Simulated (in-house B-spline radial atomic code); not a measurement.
**Bh⁴⁺: a fraction of an electron moved 5f → 6d**

Aim: the energy of Bh⁴⁺ as a fraction of an electron is moved 5f → 6d, to see how far it bends away from a straight line.

Method: scalar-relativistic (spin-free one-electron X2C) PBE0, spin-polarised, spherical fractional occupations, Fermi nucleus, basis-set limit. Code: in-house B-spline radial atomic code version 1.

## (1) The system

* element: bohrium (Z = 107)
* charge: +4
* electrons: 103
* configuration: [Rn] 5f14 6d3
* Hamiltonian: scalar-relativistic (X2C)
* nucleus: Fermi, rms radius 5.973 fm

The outer shells:

[Rn] 5f14 6d3
```
[Rn] core
5f [↑↓][↑↓][↑↓][↑↓][↑↓][↑↓][↑↓]
6d [↑ ][↑ ][↑ ][  ][  ]
```

Where spins are not typed, each open shell is filled with up spins first.

## (2) The start, at fraction 0

Input settings:

```ini
Z = 107
electrons = 103.0
configuration = [Rn] 5f14 6d3
hamiltonian = x2c
method = pbe0
spin_polarised = True
nucleus = fermi
rms_radius = 5.973322202599964
mass_number = 270
atomic_mass = 270.133366
speed_of_light = 137.035999084
```

From the run's result record (rounded, not every field):

```text
status: converged
scf [iteration, energy, orbital gradient]:
  - [1, -41552.0103655, 2.62]
  - [2, -41558.3026854, 0.268]
  - [3, -41559.3140458, 0.115]
  - [4, -41559.3821628, 0.0432]
  - [5, -41559.3890248, 0.0112]
  - [6, -41559.3900465, 0.00124]
  - [7, -41559.3900644, 0.000488]
  - [8, -41559.3900708, 1.76e-05]
  - [9, -41559.3900708, 2.12e-06]
  - [10, -41559.3900708, 3.23e-07]
energy [hartree]: {"total": -41559.3900708, "kinetic": 56607.4475498, "nuclear": -112498.966457, "coulomb": 14983.665637, "exact_exchange": -159.768535698, "xc": -491.76826462}
orbitals [hartree, bohr; first row names the columns]:
  - ["name", "occ", "eps", "<r>", "<r^2>", "<1/r>", "r_max"]
  - ["1s up", 1.0, -6218.406, 0.009653, 0.00013996, 204.17, 0.0047929]
  - ["1s down", 1.0, -6218.4064, 0.009653, 0.00013996, 204.17, 0.0047929]
  - ["2s up", 1.0, -1240.0683, 0.043608, 0.0023343, 50.422, 0.037199]
  - ["2s down", 1.0, -1240.064, 0.043608, 0.0023343, 50.422, 0.037199]
  - ["2p up", 3.0, -975.6456, 0.042976, 0.0022917, 30.693, 0.032723]
  - ["2p down", 3.0, -975.64136, 0.042976, 0.0022917, 30.693, 0.032723]
  - ["3s up", 1.0, -329.97793, 0.11561, 0.015485, 17.114, 0.10782]
  - ["3s down", 1.0, -329.97694, 0.11561, 0.015485, 17.114, 0.10782]
  - ["3p up", 3.0, -258.51114, 0.12293, 0.017682, 12.01, 0.11369]
  - ["3p down", 3.0, -258.51004, 0.12293, 0.017682, 12.01, 0.11369]
  - ["3d up", 5.0, -205.02618, 0.11447, 0.015315, 10.464, 0.094479]
  - ["3d down", 5.0, -205.0232, 0.11447, 0.015315, 10.464, 0.09448]
  - ["4s up", 1.0, -93.190266, 0.24868, 0.070034, 7.0837, 0.23925]
  - ["4s down", 1.0, -93.18677, 0.24868, 0.070035, 7.0836, 0.23925]
  - ["4p up", 3.0, -69.810328, 0.27329, 0.085019, 5.3731, 0.26168]
  - ["4p down", 3.0, -69.807162, 0.27329, 0.085018, 5.373, 0.26169]
  - ["4d up", 5.0, -49.647975, 0.28447, 0.09309, 4.69, 0.26615]
  - ["4d down", 5.0, -49.643471, 0.28448, 0.093091, 4.6899, 0.26615]
  - ["5s up", 1.0, -24.197973, 0.49828, 0.27786, 3.1644, 0.4809]
  - ["5s down", 1.0, -24.188861, 0.49832, 0.27791, 3.1642, 0.48089]
  - ["5p up", 3.0, -16.475154, 0.56661, 0.36056, 2.4858, 0.54057]
  - ["5p down", 3.0, -16.466946, 0.56671, 0.36066, 2.4853, 0.54063]
  - ["4f up", 7.0, -31.080113, 0.27215, 0.085571, 4.3109, 0.22533]
  - ["4f down", 7.0, -31.077229, 0.27214, 0.085565, 4.311, 0.22533]
  - ["5d up", 5.0, -9.3448407, 0.65051, 0.48003, 2.0659, 0.60149]
  - ["5d down", 5.0, -9.3365057, 0.65041, 0.47976, 2.0657, 0.60167]
  - ["6s up", 1.0, -5.2672034, 1.0591, 1.2512, 1.3287, 0.98156]
  - ["6s down", 1.0, -5.2225841, 1.052, 1.2337, 1.3402, 0.97847]
  - ["6p up", 3.0, -3.2942402, 1.3047, 1.9039, 1.0046, 1.1806]
  - ["6p down", 3.0, -3.2050858, 1.2925, 1.8691, 1.0173, 1.1724]
  - ["5f up", 7.0, -2.9928856, 0.82936, 0.8099, 1.5745, 0.68716]
  - ["5f down", 7.0, -2.9755813, 0.82304, 0.79539, 1.5834, 0.68654]
  - ["6d up", 3.0, -1.5963841, 1.8203, 3.742, 0.695, 1.5741]
sum_r [bohr^k]: {"-1": 1132.763, "1": 49.10139, "2": 46.87327}
```

Wall time 0.77 s (1 thread, shared host).

## (3) 0.125 electron moved 5f → 6d

Settings: those of step 2 with these lines changed.

```diff
@@ -2,3 +2,3 @@
 electrons = 103.0
-configuration = [Rn] 5f14 6d3
+configuration = [Rn] 5f13.875 6d3.125
 hamiltonian = x2c
```

Result record:

```text
status: converged
iterations: 10
energy [hartree]: {"total": -41559.2171064, "kinetic": 56607.4082111, "nuclear": -112495.238695, "coulomb": 14980.0739965, "exact_exchange": -159.739349529, "xc": -491.721269429}
orbitals [hartree, bohr; first row names the columns]:
  - ["name", "occ", "eps", "<r>"]
  - ["1s up", 1.0, -6218.4414, 0.009653]
  - ["1s down", 1.0, -6218.4419, 0.009653]
  - ["2s up", 1.0, -1240.1059, 0.043608]
  - ["2s down", 1.0, -1240.1014, 0.043608]
  - ["2p up", 3.0, -975.68322, 0.042976]
  - ["2p down", 3.0, -975.67869, 0.042976]
  - ["3s up", 1.0, -330.01906, 0.11561]
  - ["3s down", 1.0, -330.01676, 0.11561]
  - ["3p up", 3.0, -258.55237, 0.12293]
  - ["3p down", 3.0, -258.54977, 0.12293]
  - ["3d up", 5.0, -205.06729, 0.11447]
  - ["3d down", 5.0, -205.06281, 0.11447]
  - ["4s up", 1.0, -93.230574, 0.24867]
  - ["4s down", 1.0, -93.226106, 0.24868]
  - ["4p up", 3.0, -69.850333, 0.27329]
  - ["4p down", 3.0, -69.846342, 0.27329]
  - ["4d up", 5.0, -49.687996, 0.28447]
  - ["4d down", 5.0, -49.682484, 0.28447]
  - ["5s up", 1.0, -24.23787, 0.49825]
  - ["5s down", 1.0, -24.224574, 0.49827]
  - ["5p up", 3.0, -16.513986, 0.56652]
  - ["5p down", 3.0, -16.500626, 0.5666]
  - ["4f up", 7.0, -31.120694, 0.27214]
  - ["4f down", 7.0, -31.116176, 0.27214]
  - ["5d up", 5.0, -9.3815863, 0.65023]
  - ["5d down", 5.0, -9.3669796, 0.65012]
  - ["6s up", 1.0, -5.2914973, 1.058]
  - ["6s down", 1.0, -5.2417547, 1.0507]
  - ["6p up", 3.0, -3.3130717, 1.3024]
  - ["6p down", 3.0, -3.2181446, 1.2902]
  - ["5f up", 7.0, -3.0243241, 0.82763]
  - ["5f down", 6.875, -2.9975438, 0.82152]
  - ["6d up", 3.125, -1.6093173, 1.8131]
sum_r [bohr^k]: {"-1": 1132.729, "1": 49.1613, "2": 47.04669}
energy_minus_base [hartree]: 0.172964343
```

Run time: 0.59 s. Hardware: 1 thread, shared host.

energy_minus_base is the energy less that of the reference run.

## (4) 0.25 electron moved 5f → 6d

Settings: those of step 3 with these lines changed.

```diff
@@ -2,3 +2,3 @@
 electrons = 103.0
-configuration = [Rn] 5f13.875 6d3.125
+configuration = [Rn] 5f13.75 6d3.25
 hamiltonian = x2c
```

Result record:

```text
status: converged
iterations: 10
energy [hartree]: {"total": -41559.0430151, "kinetic": 56607.3685332, "nuclear": -112491.510141, "coulomb": 14976.4846136, "exact_exchange": -159.711290886, "xc": -491.674730492}
orbitals [hartree, bohr; first row names the columns]:
  - ["name", "occ", "eps", "<r>"]
  - ["1s up", 1.0, -6218.4769, 0.009653]
  - ["1s down", 1.0, -6218.4774, 0.009653]
  - ["2s up", 1.0, -1240.1436, 0.043608]
  - ["2s down", 1.0, -1240.1388, 0.043608]
  - ["2p up", 3.0, -975.72088, 0.042976]
  - ["2p down", 3.0, -975.71604, 0.042976]
  - ["3s up", 1.0, -330.06026, 0.11561]
  - ["3s down", 1.0, -330.05662, 0.11561]
  - ["3p up", 3.0, -258.59366, 0.12293]
  - ["3p down", 3.0, -258.58955, 0.12293]
  - ["3d up", 5.0, -205.10847, 0.11447]
  - ["3d down", 5.0, -205.10246, 0.11447]
  - ["4s up", 1.0, -93.270925, 0.24867]
  - ["4s down", 1.0, -93.265475, 0.24868]
  - ["4p up", 3.0, -69.890378, 0.27329]
  - ["4p down", 3.0, -69.885552, 0.27329]
  - ["4d up", 5.0, -49.728055, 0.28447]
  - ["4d down", 5.0, -49.721526, 0.28447]
  - ["5s up", 1.0, -24.277781, 0.49822]
  - ["5s down", 1.0, -24.260267, 0.49821]
  - ["5p up", 3.0, -16.552815, 0.56643]
  - ["5p down", 3.0, -16.534265, 0.56648]
  - ["4f up", 7.0, -31.161319, 0.27214]
  - ["4f down", 7.0, -31.155152, 0.27213]
  - ["5d up", 5.0, -9.4183071, 0.64995]
  - ["5d down", 5.0, -9.3973897, 0.64983]
  - ["6s up", 1.0, -5.3157025, 1.0568]
  - ["6s down", 1.0, -5.2608101, 1.0495]
  - ["6p up", 3.0, -3.3318196, 1.3001]
  - ["6p down", 3.0, -3.231102, 1.2879]
  - ["5f up", 7.0, -3.0557352, 0.82592]
  - ["5f down", 6.75, -3.0194339, 0.82001]
  - ["6d up", 3.25, -1.6222042, 1.8061]
sum_r [bohr^k]: {"-1": 1132.694, "1": 49.2205, "2": 47.21648}
energy_minus_base [hartree]: 0.347055722
```

Run time: 0.59 s. Hardware: 1 thread, shared host.

## (5) 0.375 electron moved 5f → 6d

Settings: those of step 4 with these lines changed.

```diff
@@ -2,3 +2,3 @@
 electrons = 103.0
-configuration = [Rn] 5f13.75 6d3.25
+configuration = [Rn] 5f13.625 6d3.375
 hamiltonian = x2c
```

Result record:

```text
status: converged
iterations: 10
energy [hartree]: {"total": -41558.8678, "kinetic": 56607.3285189, "nuclear": -112487.780718, "coulomb": 14972.8974187, "exact_exchange": -159.684370567, "xc": -491.628649399}
orbitals [hartree, bohr; first row names the columns]:
  - ["name", "occ", "eps", "<r>"]
  - ["1s up", 1.0, -6218.5124, 0.009653]
  - ["1s down", 1.0, -6218.5129, 0.009653]
  - ["2s up", 1.0, -1240.1813, 0.043608]
  - ["2s down", 1.0, -1240.1762, 0.043608]
  - ["2p up", 3.0, -975.75856, 0.042976]
  - ["2p down", 3.0, -975.75342, 0.042976]
  - ["3s up", 1.0, -330.10152, 0.11561]
  - ["3s down", 1.0, -330.09654, 0.11561]
  - ["3p up", 3.0, -258.63501, 0.12293]
  - ["3p down", 3.0, -258.62938, 0.12293]
  - ["3d up", 5.0, -205.14971, 0.11447]
  - ["3d down", 5.0, -205.14215, 0.11447]
  - ["4s up", 1.0, -93.311321, 0.24867]
  - ["4s down", 1.0, -93.30488, 0.24868]
  - ["4p up", 3.0, -69.930462, 0.27329]
  - ["4p down", 3.0, -69.924794, 0.27328]
  - ["4d up", 5.0, -49.768154, 0.28447]
  - ["4d down", 5.0, -49.760597, 0.28446]
  - ["5s up", 1.0, -24.317707, 0.49819]
  - ["5s down", 1.0, -24.29594, 0.49816]
  - ["5p up", 3.0, -16.591639, 0.56634]
  - ["5p down", 3.0, -16.567863, 0.56637]
  - ["4f up", 7.0, -31.201988, 0.27213]
  - ["4f down", 7.0, -31.19416, 0.27213]
  - ["5d up", 5.0, -9.4550037, 0.64967]
  - ["5d down", 5.0, -9.4277366, 0.64953]
  - ["6s up", 1.0, -5.3398207, 1.0557]
  - ["6s down", 1.0, -5.2797522, 1.0484]
  - ["6p up", 3.0, -3.3504857, 1.2978]
  - ["6p down", 3.0, -3.2439599, 1.2857]
  - ["5f up", 7.0, -3.0871201, 0.82423]
  - ["5f down", 6.625, -3.0412526, 0.81852]
  - ["6d up", 3.375, -1.6350466, 1.7991]
sum_r [bohr^k]: {"-1": 1132.659, "1": 49.27899, "2": 47.38277}
energy_minus_base [hartree]: 0.52227083
```

Run time: 0.59 s. Hardware: 1 thread, shared host.

## (6) 0.5 electron moved 5f → 6d

Settings: those of step 5 with these lines changed.

```diff
@@ -2,3 +2,3 @@
 electrons = 103.0
-configuration = [Rn] 5f13.625 6d3.375
+configuration = [Rn] 5f13.5 6d3.5
 hamiltonian = x2c
```

Result record:

```text
status: converged
iterations: 10
energy [hartree]: {"total": -41558.6914645, "kinetic": 56607.2881679, "nuclear": -112484.050349, "coulomb": 14969.3123435, "exact_exchange": -159.658599213, "xc": -491.583027796}
orbitals [hartree, bohr; first row names the columns]:
  - ["name", "occ", "eps", "<r>"]
  - ["1s up", 1.0, -6218.5478, 0.009653]
  - ["1s down", 1.0, -6218.5484, 0.009653]
  - ["2s up", 1.0, -1240.2191, 0.043608]
  - ["2s down", 1.0, -1240.2136, 0.043608]
  - ["2p up", 3.0, -975.79626, 0.042976]
  - ["2p down", 3.0, -975.79082, 0.042976]
  - ["3s up", 1.0, -330.14284, 0.11561]
  - ["3s down", 1.0, -330.13651, 0.11561]
  - ["3p up", 3.0, -258.67642, 0.12293]
  - ["3p down", 3.0, -258.66925, 0.12293]
  - ["3d up", 5.0, -205.19101, 0.11447]
  - ["3d down", 5.0, -205.1819, 0.11447]
  - ["4s up", 1.0, -93.351761, 0.24867]
  - ["4s down", 1.0, -93.344319, 0.24867]
  - ["4p up", 3.0, -69.970586, 0.27329]
  - ["4p down", 3.0, -69.964068, 0.27328]
  - ["4d up", 5.0, -49.808292, 0.28446]
  - ["4d down", 5.0, -49.799697, 0.28446]
  - ["5s up", 1.0, -24.357647, 0.49816]
  - ["5s down", 1.0, -24.331593, 0.49811]
  - ["5p up", 3.0, -16.630461, 0.56625]
  - ["5p down", 3.0, -16.601421, 0.56626]
  - ["4f up", 7.0, -31.242702, 0.27213]
  - ["4f down", 7.0, -31.233198, 0.27212]
  - ["5d up", 5.0, -9.4916767, 0.64939]
  - ["5d down", 5.0, -9.4580207, 0.64924]
  - ["6s up", 1.0, -5.3638534, 1.0545]
  - ["6s down", 1.0, -5.2985826, 1.0472]
  - ["6p up", 3.0, -3.3690717, 1.2956]
  - ["6p down", 3.0, -3.2567201, 1.2835]
  - ["5f up", 7.0, -3.1184796, 0.82256]
  - ["5f down", 6.5, -3.0630008, 0.81705]
  - ["6d up", 3.5, -1.6478459, 1.7923]
sum_r [bohr^k]: {"-1": 1132.625, "1": 49.33681, "2": 47.54566}
energy_minus_base [hartree]: 0.698606278
```

Run time: 0.59 s. Hardware: 1 thread, shared host.

(Continued in part 2 of 2.)
